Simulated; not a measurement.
# BaW3: structure types compared, part 2 of 4

Aim: relax 2 candidate structures of BaW3 by the same steps and rank them by energy.

DFT PBE, scalar-relativistic, plane waves, PAW. Earlier steps stand in the parts before.

## Step 4: The relaxation (candidate A)

Input file input.yaml:

```yaml
crystal:
  lattice:
    - [4.290497489, 0.0, 0.0]
    - [0.0, 4.290497489, 0.0]
    - [0.0, 0.0, 4.290497489]
  atoms:
    - { symbol: Ba, position: [0.0, 0.0, 0.0] }
    - { symbol: W, position: [0.0, 0.5, 0.5] }
    - { symbol: W, position: [0.5, 0.0, 0.5] }
    - { symbol: W, position: [0.5, 0.5, 0.0] }
basis:
  ecutwfc: 420
kpoints:
  mp_grid: { grid: [12, 12, 12] }
hamiltonian:
  xc: pbe
scf:
  occupations: { method: gaussian, width: 0.1 }
output:
  forces: true
  stress: true
  eigenvalues: true
relax:
  adjacent_minimum: "off"
  f_tol: 0.01
  max_steps: 80
  cell: { stress_tol: 0.05 }
```

The run is started by

```sh
$ dft run input.yaml --threads 1 --pin off --max-ram 2560MiB --backend cpu --events-out ev --progress --plain --runs-dir out
```

Standard output:

```text
Warning: RAYON_NUM_THREADS=1 ignored (pool sized by the plan → 1); use --threads N
Engine: dft, aarch64-unknown-linux-gnu
Pseudopotentials: kind: paw
Pseudopotential: Ba, paw, valence charge 10, recommended cutoff 420 eV (normal), Ba.paw
Pseudopotential: W, paw, valence charge 14, recommended cutoff 420 eV (normal), W.paw
Functional definition: PBE
  parameter kappa = 0.804
  parameter beta = 0.06672455060314922
  exchange = pbe_x(kappa = kappa, mu = beta*pi^2/3)
  correlation = pbe_c(beta = beta)
Crystal: 4 atoms, lattice volume = 78.981 Å³
Basis set: ecut = 420 eV, 1551 PW (Γ), exchange–correlation on 60×60×60 points (8 copies of the dense FFT grid, shifted against one another)
Bands: 32, of which v1, the nominal top of the filled ones, is band 26 counted from 1 (25 counted from 0)
Symmetry: 48 space group operations
Space group: Pm-3m (ITA 221), of the structure as read, at distance tolerance 4.3e-5 Å
k-points: 84 of 1728
Non-local potential: Ba, projectors of the file, l = 0: 3, l = 1: 2, l = 2: 2, l = 3: 2
Non-local potential: W, projectors of the file, l = 0: 3, l = 1: 2, l = 2: 2, l = 3: 1
PAW form: soft (Blöchl's): semilocal exchange-correlation on the pseudo side does not see the compensation charge
PAW one-centre angular grid: Ba, 194 points (default); XC on 64 Gauss nodes
PAW one-centre angular grid: W, 590 points (default); XC on 64 Gauss nodes
Initial density: superposition of atomic densities (neutral atoms: chi_scale 0, normalization atom), corrected by the library's trained network
Initial wavefunctions: pseudopotential atomic-orbital guess
Functional: x = pbe(κ = 0.804, μ = 0.2195149727645171), c = pbe(β = 0.06672455060314922)
SCF iter   1: F=—  HF=-37095.697325 eV  |F-HF|=—  |Δ(HF+E_count)|=         —  Δρ=6.51e-3  dr2=4.42e-2  ethr=1.77e-3  ⟨swp⟩=5.4  Hψ=11635  notcnv=0
preconditioner: auto → Kerker (q_TF=auto, 2.545 Å⁻¹)  [metal: Δε(μ)=0.003 eV  Ē_g=5.489 eV  σ=0.100 eV  W_gap=0.02  n_scr=26 (ndim 8)  ℏωp=21.3 eV  f_vac=0.000  D(μ)=6.71/eV (n_scr^D=80)]
SCF iter   2: F=—  HF=-37095.689055 eV  |F-HF|=—  |Δ(HF+E_count)|=   8.27e-3  Δρ=3.72e-3  dr2=1.53e-2  ethr=8.50e-5  ⟨swp⟩=1.7  Hψ=3470  notcnv=0  defer=4
SCF iter   3: F=—  HF=-37095.684713 eV  |F-HF|=—  |Δ(HF+E_count)|=   4.34e-3  Δρ=6.54e-4  dr2=4.52e-4  ethr=2.94e-5  ⟨swp⟩=2.0  Hψ=4606  notcnv=0  defer=4
SCF iter   4: F=—  HF=-37095.684643 eV  |F-HF|=—  |Δ(HF+E_count)|=   6.99e-5  Δρ=1.77e-4  dr2=3.22e-5  ethr=8.69e-7  ⟨swp⟩=2.2  Hψ=4192  notcnv=0  defer=4
SCF iter   5: F=—  HF=-37095.684579 eV  |F-HF|=—  |Δ(HF+E_count)|=   6.35e-5  Δρ=4.18e-5  dr2=1.19e-6  ethr=6.19e-8  ⟨swp⟩=2.0  Hψ=4322  notcnv=0  defer=5
SCF iter   6: F=-37095.684579 eV  HF=-37095.684579 eV  |F-HF|=1.32e-9  |Δ(HF+E_count)|=  5.60e-10  Δρ=7.93e-6  dr2=3.88e-8  ethr=1.92e-10  ⟨swp⟩=7.8  Hψ=13735  notcnv=0
SCF 1 converged in 6 iterations: F = -37095.684579 eV  dr2 = 3.88e-8
relax step   1: F+E_penalty+E_count = -37095.68457931 eV  Δ(F+E_penalty+E_count) = +0.000e0 eV  max|allowed force component| = 1.275e-28 eV/Å  Δτ_max = 0.0000 Å  P = +1.123 GPa  Ω = 78.981 Å³  (6 SCF iters, dr2 threshold 1.00e-7 eV, accepted)
Crystal: 4 atoms, lattice volume = 81.045 Å³
Basis set: ecut = 420 eV, 1575 PW (Γ), exchange–correlation on 60×60×60 points (8 copies of the dense FFT grid, shifted against one another)
Initial density: handed on by an earlier stage of this run
Initial wavefunctions: those handed on with the density
iter 1 solved again at ethr=4.54e-6 eV; its pass at ethr=3.10e-3 eV (dr2=2.36e-3 eV) is discarded
SCF iter   1: F=—  HF=-37095.678908 eV  |F-HF|=—  |Δ(HF+E_count)|=         —  Δρ=1.66e-3  dr2=2.35e-3  ethr=4.54e-6  ⟨swp⟩=2.4  Hψ=16244  notcnv=0
preconditioner: auto → Kerker (q_TF=auto, 2.534 Å⁻¹)  [metal: Δε(μ)=0.001 eV  Ē_g=5.391 eV  σ=0.100 eV  W_gap=0.00  n_scr=26 (ndim 8)  ℏωp=21.0 eV  f_vac=0.000  D(μ)=7.16/eV (n_scr^D=80)]
SCF iter   2: F=—  HF=-37095.678468 eV  |F-HF|=—  |Δ(HF+E_count)|=   4.40e-4  Δρ=1.05e-3  dr2=1.00e-3  ethr=4.52e-6  ⟨swp⟩=1.0  Hψ=2688  notcnv=0
SCF iter   3: F=—  HF=-37095.678151 eV  |F-HF|=—  |Δ(HF+E_count)|=   3.17e-4  Δρ=1.49e-4  dr2=1.12e-5  ethr=1.93e-6  ⟨swp⟩=2.0  Hψ=3881  notcnv=0
SCF iter   4: F=—  HF=-37095.678076 eV  |F-HF|=—  |Δ(HF+E_count)|=   7.43e-5  Δρ=5.36e-5  dr2=3.36e-6  ethr=2.15e-8  ⟨swp⟩=2.0  Hψ=4864  notcnv=0
iter 5 did not close the SCF: its close was put off for the readings that it lacked (scf_convergence_deferred on its scf_iter line)
SCF iter   5: F=-37095.678075 eV  HF=-37095.678075 eV  |F-HF|=1.96e-7  |Δ(HF+E_count)|=   1.07e-6  Δρ=1.51e-5  dr2=3.14e-7  ethr=6.46e-9  ⟨swp⟩=2.1  Hψ=4293  notcnv=0
SCF iter   6: F=-37095.678075 eV  HF=-37095.678075 eV  |F-HF|=2.35e-9  |Δ(HF+E_count)|=   8.96e-8  Δρ=2.34e-6  dr2=5.68e-9  ethr=6.03e-10  ⟨swp⟩=3.5  Hψ=10919  notcnv=0
SCF 2 converged in 6 iterations: F = -37095.678075 eV  dr2 = 5.68e-9
relax step   2: F+E_penalty+E_count = -37095.67807528 eV  Δ(F+E_penalty+E_count) = +6.504e-3 eV  max|allowed force component| = 1.256e-29 eV/Å  Δτ_max = 0.0000 Å  P = -1.986 GPa  Ω = 81.045 Å³  energy of the carried Pulay correction = -4.552e-4 eV  (6 SCF iters, dr2 threshold 4.00e-7 eV, rejected (line search))
Crystal: 4 atoms, lattice volume = 79.714 Å³
iter 1 solved again at ethr=1.47e-6 eV; its pass at ethr=3.10e-3 eV (dr2=7.66e-4 eV) is discarded
SCF iter   1: F=—  HF=-37095.687247 eV  |F-HF|=—  |Δ(HF+E_count)|=         —  Δρ=1.06e-3  dr2=9.32e-4  ethr=1.47e-6  ⟨swp⟩=3.2  Hψ=16124  notcnv=0
preconditioner: auto → Kerker (q_TF=auto, 2.541 Å⁻¹)  [metal: Δε(μ)=0.006 eV  Ē_g=5.443 eV  σ=0.100 eV  W_gap=0.03  n_scr=26 (ndim 8)  ℏωp=21.2 eV  f_vac=0.000  D(μ)=7.02/eV (n_scr^D=80)]
SCF iter   2: F=—  HF=-37095.687074 eV  |F-HF|=—  |Δ(HF+E_count)|=   1.72e-4  Δρ=6.58e-4  dr2=3.78e-4  ethr=1.47e-6  ⟨swp⟩=1.0  Hψ=2688  notcnv=0
SCF iter   3: F=—  HF=-37095.686948 eV  |F-HF|=—  |Δ(HF+E_count)|=   1.27e-4  Δρ=7.15e-5  dr2=3.01e-6  ethr=7.26e-7  ⟨swp⟩=2.0  Hψ=3862  notcnv=0
SCF iter   4: F=—  HF=-37095.686885 eV  |F-HF|=—  |Δ(HF+E_count)|=   6.28e-5  Δρ=1.47e-5  dr2=2.79e-7  ethr=5.80e-9  ⟨swp⟩=2.0  Hψ=4850  notcnv=0
SCF iter   5: F=—  HF=-37095.686885 eV  |F-HF|=—  |Δ(HF+E_count)|=   5.31e-8  Δρ=4.25e-6  dr2=1.89e-8  ethr=5.37e-10  ⟨swp⟩=2.3  Hψ=4362  notcnv=0
SCF iter   6: F=—  HF=-37095.686885 eV  |F-HF|=—  |Δ(HF+E_count)|=   4.32e-9  Δρ=9.47e-7  dr2=7.62e-10  ethr=3.64e-11  ⟨swp⟩=2.2  Hψ=4705  notcnv=0
SCF iter   7: F=-37095.686885 eV  HF=-37095.686885 eV  |F-HF|=0.00e0  |Δ(HF+E_count)|=  6.55e-11  Δρ=1.94e-7  dr2=1.85e-11  ethr=1.00e-12  ⟨swp⟩=4.1  Hψ=12441  notcnv=0
SCF 3 converged in 7 iterations: F = -37095.686885 eV  dr2 = 1.85e-11
relax step   3: F+E_penalty+E_count = -37095.68688466 eV  Δ(F+E_penalty+E_count) = -2.305e-3 eV  max|allowed force component| = 9.203e-30 eV/Å  Δτ_max = 0.0000 Å  P = -0.034 GPa  Ω = 79.714 Å³  energy of the carried Pulay correction = -1.630e-4 eV  (7 SCF iters, accepted)
Initial wavefunctions: pseudopotential atomic-orbital guess (no wavefunctions were taken with the density)
iter 1 solved again at ethr=2.05e-7 eV; its pass at ethr=3.10e-3 eV (dr2=1.07e-4 eV) is discarded
SCF iter   1: F=—  HF=-37095.687100 eV  |F-HF|=—  |Δ(HF+E_count)|=         —  Δρ=6.19e-5  dr2=9.36e-8  ethr=2.05e-7  ⟨swp⟩=3.3  Hψ=19839  notcnv=0
preconditioner: auto → Kerker (q_TF=auto, 2.541 Å⁻¹)  [metal: Δε(μ)=0.006 eV  Ē_g=5.445 eV  σ=0.100 eV  W_gap=0.03  n_scr=26 (ndim 8)  ℏωp=21.2 eV  f_vac=0.000  D(μ)=7.02/eV (n_scr^D=80)]
SCF iter   2: F=—  HF=-37095.687046 eV  |F-HF|=—  |Δ(HF+E_count)|=   5.43e-5  Δρ=3.15e-5  dr2=2.53e-8  ethr=1.80e-10  ⟨swp⟩=3.4  Hψ=5444  notcnv=0
SCF iter   3: F=—  HF=-37095.687048 eV  |F-HF|=—  |Δ(HF+E_count)|=   1.91e-6  Δρ=8.89e-7  dr2=1.43e-10  ethr=4.87e-11  ⟨swp⟩=2.8  Hψ=4951  notcnv=0
iter 4 did not close the SCF: its close was put off for the readings that it lacked (scf_convergence_deferred on its scf_iter line)
SCF iter   4: F=-37095.687048 eV  HF=-37095.687048 eV  |F-HF|=4.37e-11  |Δ(HF+E_count)|=  5.09e-11  Δρ=4.34e-7  dr2=3.69e-11  ethr=1.00e-12  ⟨swp⟩=1.9  Hψ=3176  notcnv=0
iter 5 did not close the SCF: its close was put off for the readings that it lacked (scf_convergence_deferred on its scf_iter line)
SCF iter   5: F=-37095.687048 eV  HF=-37095.687048 eV  |F-HF|=2.18e-11  |Δ(HF+E_count)|=  2.91e-11  Δρ=4.46e-8  dr2=9.68e-13  ethr=1.00e-12  ⟨swp⟩=1.1  Hψ=2695  notcnv=0
iter 6 did not close the SCF: its close was put off for the readings that it lacked (scf_convergence_deferred on its scf_iter line)
SCF iter   6: F=-37095.687048 eV  HF=-37095.687048 eV  |F-HF|=7.28e-12  |Δ(HF+E_count)|=  1.46e-11  Δρ=1.60e-8  dr2=6.24e-14  ethr=1.00e-12  ⟨swp⟩=1.1  Hψ=2699  notcnv=0
iter 7 did not close the SCF: its close was put off for the readings that it lacked (scf_convergence_deferred on its scf_iter line)
SCF iter   7: F=-37095.687048 eV  HF=-37095.687048 eV  |F-HF|=1.46e-11  |Δ(HF+E_count)|=    0.00e0  Δρ=2.28e-9  dr2=1.58e-15  ethr=1.00e-12  ⟨swp⟩=1.2  Hψ=2706  notcnv=0
SCF iter   8: F=-37095.687048 eV  HF=-37095.687048 eV  |F-HF|=1.46e-11  |Δ(HF+E_count)|=    0.00e0  Δρ=5.19e-10  dr2=9.25e-17  ethr=1.00e-12  ⟨swp⟩=3.1  Hψ=7103  notcnv=0
SCF 4 converged in 8 iterations: F = -37095.687048 eV  dr2 = 9.25e-17
relax step   4: F+E_penalty+E_count = -37095.68704808 eV  Δ(F+E_penalty+E_count) = -1.634e-4 eV  max|allowed force component| = 9.368e-30 eV/Å  Δτ_max = 0.0000 Å  P = -0.034 GPa  Ω = 79.714 Å³  stress off target by 3.38e-2 GPa  SCF on the basis re-selected at this cell (its energy is not comparable with the rows above)  (8 SCF iters)
basis re-selected at this cell: Δ(F+E_penalty+E_count) = -1.634e-4 eV, ΔP = -0.000 GPa vs the last step (what re-selecting the basis moved, of the pressure what is left beyond the Pulay correction that the steps carried, after the strain that the cell walked since its last selection, with what the two solves' SCF thresholds leave and, on support functions, any second-order correction that the steps lacked; it is no measure of the basis error at this ecutwfc). This SCF's stress stands 3.38e-2 GPa from its target on what of the cell is left free (relax.cell.stress_tol is 5.00e-2 GPa) and its largest allowed force component is 9.37e-30 eV/Å (relax.f_tol is 1.00e-2 eV/Å): within both
SCF converged after 8 iterations
Free energy (F): -37095.687048 eV
Harris-Foulkes:  -37095.687048 eV  (|F-HF|=1.46e-11)
Internal energy: -37095.651952 eV  (E = F + TS)
E sigma→0 (E₀):  -37095.669500 eV
Entropy (-TS):   -0.035096 eV (-8.774 meV/atom)
Fermi energy:    18.102060 eV
--- Per-component energies (eV) ---
  E_band       = -363.932930
  E_kinetic    = 1514.466613
  E_local      = -2448.786672  (includes V_loc(G=0)·N_el)
  E_nonlocal   = 67.769068
  E_hartree    = 880.899401
  E_xc         = -964.807936
  E_vxc        = -847.394916  (∫ρ·V_xc dr)
  E_paw        = -30914.919424  (= ΣΔE_a)
  E_vpaw       = -411.785639  (= ΣTr[D̂ρ^β])
  E_aug_tail   = -0.000184  (compensation charges beyond the density's cutoff)
  E_ewald      = -5230.272817
  E_smearing   = -0.035096  (= −TS)
  E_closure    = 0.000000  (closes the sum)
  Σ components = -37095.687048   (vs F -37095.687048, Δ=0.00e0)
--- Forces (eV/Å), atoms counted from 1 ---
  atom   1  Ba     0.00000000     0.00000000    -0.00000000
  atom   2  W      0.00000000    -0.00000000     0.00000000
  atom   3  W      0.00000000     0.00000000     0.00000000
  atom   4  W      0.00000000    -0.00000000     0.00000000
  max |Σ_I F_I| component: 2.54e-29 eV/Å
--- Stress (GPa, compression-positive) ---
       -0.033769       0.000000       0.000000
        0.000000      -0.033769      -0.000000
        0.000000      -0.000000      -0.033769
  P = ⅓ Tr σ = -0.0338 GPa (-0.338 kbar)
--- Band table (eV; the first three rows and the last of 84) ---
  k-point 0: bands = ["-55.9954", "-55.9514", "-55.9514", "-20.3975", "-20.3975", "-20.3975", "-20.2016", "-20.2016", "-20.2016", "-19.9534", "-19.9534", "-19.9534", "-8.3992", "6.1013", "6.1013", "6.1013", "11.1807", "13.4484", "13.4484", "14.4636", "14.4636", "14.4636", "14.6418", "17.8723", "17.8723", "17.8723", "20.1835", "20.1835", "21.3791", "21.7178", "21.7178", "21.7178"]
  k-point 1: bands = ["-55.9947", "-55.9521", "-55.9514", "-20.3936", "-20.3936", "-20.3921", "-20.2027", "-20.2027", "-20.2020", "-19.9603", "-19.9562", "-19.9562", "-8.3930", "6.0142", "6.0881", "6.0881", "11.2990", "13.5244", "13.5560", "14.5004", "14.5418", "14.5418", "14.7156", "17.7903", "17.9278", "17.9278", "20.0893", "20.1809", "21.0281", "21.0281", "21.2354", "21.2938"]
  k-point 2: bands = ["-55.9928", "-55.9540", "-55.9514", "-20.3825", "-20.3825", "-20.3766", "-20.2064", "-20.2064", "-20.2032", "-19.9802", "-19.9639", "-19.9639", "-8.3759", "5.7926", "6.0527", "6.0527", "11.6232", "13.7472", "13.8438", "14.6090", "14.7706", "14.7706", "14.9346", "17.5623", "18.0906", "18.0906", "19.8216", "20.1395", "20.1490", "20.1490", "20.3858", "20.8461"]
  k-point 83: bands = ["-55.9659", "-55.9659", "-55.9659", "-20.4279", "-20.4187", "-20.4187", "-20.4187", "-20.0626", "-20.0626", "-20.0626", "-19.9141", "-19.9141", "-8.3043", "5.7422", "5.7422", "5.7422", "13.1200", "13.1200", "13.1200", "15.7352", "16.9621", "16.9621", "16.9621", "17.8107", "17.8107", "17.8107", "17.8285", "18.3929", "18.3929", "21.5172", "21.5172", "21.5172"]
--- Relaxed structure (3 steps of the walk, 2 accepted, 1 SCFs on fresh bases) ---
  F+E_penalty+E_count = -37095.68704808 eV   max|allowed force component| = 9.368e-30 eV/Å   (the final SCF, on the basis selected at the relaxed cell)
  cell:  # Å, volume = 79.7143 Å³
    - [4.303733270884615, -1.2839532962581572e-34, 1.2839532962581572e-34]
    - [-1.2839532962581572e-34, 4.303733270884615, 3.209883240645393e-35]
    - [1.2839532962581572e-34, 0.0, 4.303733270884615]
  atoms:
    - { symbol: Ba, position: [-4.0825640497327914e-46, -4.59288455594939e-47, 1.0206410124331979e-47] }
    - { symbol: W, position: [1.5649839207002833e-46, 0.5, 0.5] }
    - { symbol: W, position: [0.5, 4.2523686537566833e-47, 0.5] }
    - { symbol: W, position: [0.5, 0.5, -3.06165197541061e-47] }
```

Run time: 57 s. Hardware: 1 thread of Arm Neoverse V1, shared host; peak memory 0.45 GiB.

The steps of the relaxation:

| step | energy from step 1 (eV/cell) | largest force component (eV/Å) | pressure (GPa) | volume (Å³) |
| --- | --- | --- | --- | --- |
| 1 | 0.0000 | 0.0000 | 1.12 | 78.98 |
| 2 | 0.0065 | 0.0000 | -1.99 | 81.05 |
| 3 | -0.0023 | 0.0000 | -0.03 | 79.71 |
| 4 | -0.0025 | 0.0000 | -0.03 | 79.71 |

Step 1 is the start. Step 4 repeats the geometry before it on a plane-wave basis chosen anew for that cell, so its energy need not be comparable with the rows above. Step 2 was tried and not accepted.

|  | before | after | change |
| --- | --- | --- | --- |
| a (Å) | 4.290 | 4.304 | +0.3 % |
| b (Å) | 4.290 | 4.304 | +0.3 % |
| c (Å) | 4.290 | 4.304 | +0.3 % |
| volume (Å³/atom) | 19.75 | 19.93 | +0.9 % |
| shortest distance (Å) | 3.034 | 3.043 | +0.3 % |
| space group (0.01 Å) | Pm-3m | Pm-3m | same |

The run keeps the 48 symmetry operations of the start, so it could not have lowered the symmetry.

## Step 5: Candidate B: TiAl3 (D0_22) type (I4/mmm, No. 139)

The structure is tetragonal, space group I4/mmm (No. 139). The conventional cell has a = 4.255 Å, b = 4.255 Å, c = 9.506 Å, α = 90.00°, β = 90.00°, γ = 90.00°. Ba (site symmetry 4/mmm) is surrounded by 12 W at 3.01 to 3.19 Å. Around W (site symmetry 4/mmm) lie 4 Ba at 3.01 Å and 8 W at 3.19 Å. Around W (site symmetry -4m2) lie 8 W at 3.01 to 3.19 Å and 4 Ba at 3.19 Å.

```cif
data_structure
_symmetry_space_group_name_H-M 'P 1'
_symmetry_Int_Tables_number 1
_cell_length_a 5.6252
_cell_length_b 5.6252
_cell_length_c 5.6252
_cell_angle_alpha 135.550
_cell_angle_beta 135.550
_cell_angle_gamma 64.676
_cell_volume 86.07
loop_
_atom_site_label
_atom_site_type_symbol
_atom_site_fract_x
_atom_site_fract_y
_atom_site_fract_z
_atom_site_occupancy
Ba1 Ba 0.00000 0.00000 0.00000 1
W1 W 0.50000 0.50000 0.00000 1
W2 W 0.25000 0.75000 0.50000 1
W3 W 0.75000 0.25000 0.50000 1
```

## Step 6: Quick check of gap, pressure and forces (candidate B)

Input file input.yaml:

```yaml
crystal:
  lattice:
    - [-2.1277018322, 2.1277018322, 4.7527885084]
    - [2.1277018322, -2.1277018322, 4.7527885084]
    - [2.1277018322, 2.1277018322, -4.7527885084]
  atoms:
    - { symbol: Ba, position: [0.0, 0.0, 0.0] }
    - { symbol: W, position: [0.5, 0.5, 0.0] }
    - { symbol: W, position: [0.25, 0.75, 0.5] }
    - { symbol: W, position: [0.75, 0.25, 0.5] }
basis:
  ecutwfc: 420
kpoints:
  mp_grid: { grid: [6, 6, 6] }
hamiltonian:
  xc: pbe
scf:
  occupations: { method: gaussian, width: 0.1 }
  lower_state_search: "off"
output:
  forces: true
  stress: true
  eigenvalues: true
```

The run is started by

```sh
$ dft run input.yaml --threads 1 --pin off --max-ram 2560MiB --backend cpu --events-out ev --progress --plain --runs-dir out
```

Standard output, shortened:

```text
Warning: RAYON_NUM_THREADS=1 ignored (pool sized by the plan → 1); use --threads N
[...]
[... 4 set-up lines as earlier in the session ...]
[...]
Crystal: 4 atoms, lattice volume = 86.066 Å³
[...]
--- Forces (eV/Å), atoms counted from 1 ---
  atom   1  Ba     0.00000000     0.00000000    -0.00000000
  atom   2  W      0.00000000     0.00000000    -0.00000000
  atom   3  W     -0.00000000     0.00000000     0.00000000
  atom   4  W     -0.00000000     0.00000000     0.00000000
[...]
--- Stress (GPa, compression-positive) ---
      -12.991669      -0.000000       0.000000
       -0.000000     -12.991669       0.000000
        0.000000      -0.000000      -8.779586
  P = ⅓ Tr σ = -11.5876 GPa (-115.876 kbar)
--- Band table (eV; the first three rows and the last of 30) ---
[...]
```

Run time: 5.1 s. Hardware: 1 thread of Arm Neoverse V1, shared host; peak memory 0.38 GiB.

From the probe: pressure -11.6 GPa, largest force 0.00 eV/Å, gap on this mesh none (metal). With stress or forces this large, a rough relaxation on a coarse mesh goes ahead of the careful one.

[end of part 2 of 4]
